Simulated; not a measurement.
# InTe3: candidate structures

Aim: relax 2 candidate structures of InTe3 by the same steps and rank them by energy.

Method: DFT PBE, scalar-relativistic, plane waves, PAW.

## Step 1: Starting point

The structure is hexagonal, space group P6_3/m (No. 176). The conventional cell has a = 7.969 Å, b = 7.969 Å, c = 4.514 Å, α = 90.00°, β = 90.00°, γ = 120.00°. In (site symmetry -6) has 9 Te at 3.10 to 3.16 Å as nearest neighbours. Around Te (site symmetry m) lie 3 In at 3.10 to 3.16 Å.

Coordinates:

```cif
data_structure
_symmetry_space_group_name_H-M 'P6_3/m'
_symmetry_Int_Tables_number 176
_cell_length_a 7.9687
_cell_length_b 7.9687
_cell_length_c 4.5141
_cell_angle_alpha 90.000
_cell_angle_beta 90.000
_cell_angle_gamma 120.000
_cell_volume 248.25
loop_
_atom_site_label
_atom_site_type_symbol
_atom_site_symmetry_multiplicity
_atom_site_Wyckoff_symbol
_atom_site_fract_x
_atom_site_fract_y
_atom_site_fract_z
_atom_site_occupancy
In1 In 2 c 0.33333 0.66667 0.25000 1
Te1 Te 6 h 0.38506 0.29878 0.25000 1
```

This is candidate A: LaBr3 type (P6_3/m, No. 176).

## Step 2: Quick check of gap, pressure and forces (candidate A)

The input, input.yaml:

```yaml
crystal:
  lattice:
    - [7.9687414749, 0.0, 0.0]
    - [-3.9843707374, 6.9011325534, 0.0]
    - [0.0, 0.0, 4.5141325547]
  atoms:
    - { symbol: In, position: [0.3333333333, 0.6666666667, 0.25] }
    - { symbol: In, position: [0.6666666667, 0.3333333333, 0.75] }
    - { symbol: Te, position: [0.38506, 0.29878, 0.25] }
    - { symbol: Te, position: [0.08628, 0.38506, 0.75] }
    - { symbol: Te, position: [0.70122, 0.08628, 0.25] }
    - { symbol: Te, position: [0.61494, 0.70122, 0.75] }
    - { symbol: Te, position: [0.91372, 0.61494, 0.25] }
    - { symbol: Te, position: [0.29878, 0.91372, 0.75] }
basis:
  ecutwfc: 420
kpoints:
  mp_grid: { grid: [3, 3, 4] }
hamiltonian:
  xc: pbe
scf:
  occupations: { method: gaussian, width: 0.1 }
  lower_state_search: "off"
output:
  forces: true
  stress: true
  eigenvalues: true
```

The log of the run, shortened:

```text
[...]
SCF converged after 7 iterations
Free energy (F): -53072.909458 eV
[...]
E sigma→0 (E₀):  -53072.874105 eV
Entropy (-TS):   -0.070705 eV (-8.838 meV/atom)
Fermi energy:    9.124799 eV
[...]
--- Forces (eV/Å), atoms counted from 1 ---
  atom   1  In    -0.00000000    -0.00000000    -0.00000000
  atom   2  In     0.00000000     0.00000000     0.00000000
  atom   3  Te    -0.59700251    -0.49702003     0.00000000
  atom   4  Te     0.13193072    -0.76552935     0.00000000
  atom   5  Te     0.72893323    -0.26850932    -0.00000000
  atom   6  Te     0.59700251     0.49702003    -0.00000000
  atom   7  Te    -0.13193072     0.76552935     0.00000000
  atom   8  Te    -0.72893323     0.26850932     0.00000000
[...]
--- Stress (GPa, compression-positive) ---
        2.023325      -0.000000      -0.000000
        0.000000       2.023325       0.000000
       -0.000000       0.000000       0.804038
  P = ⅓ Tr σ = 1.6169 GPa (16.169 kbar)
--- Band table (eV; the first three rows and the last of 9) ---
[...]
```

It took 11 s on 1 thread of an Arm CPU, shared host; peak memory 0.53 GiB.

From the probe: pressure 1.6 GPa, largest force 0.78 eV/Å, gap on this mesh none (metal). Stress or forces are large, so a loose relaxation on a coarse mesh comes first.

[end of part 1 of 4]
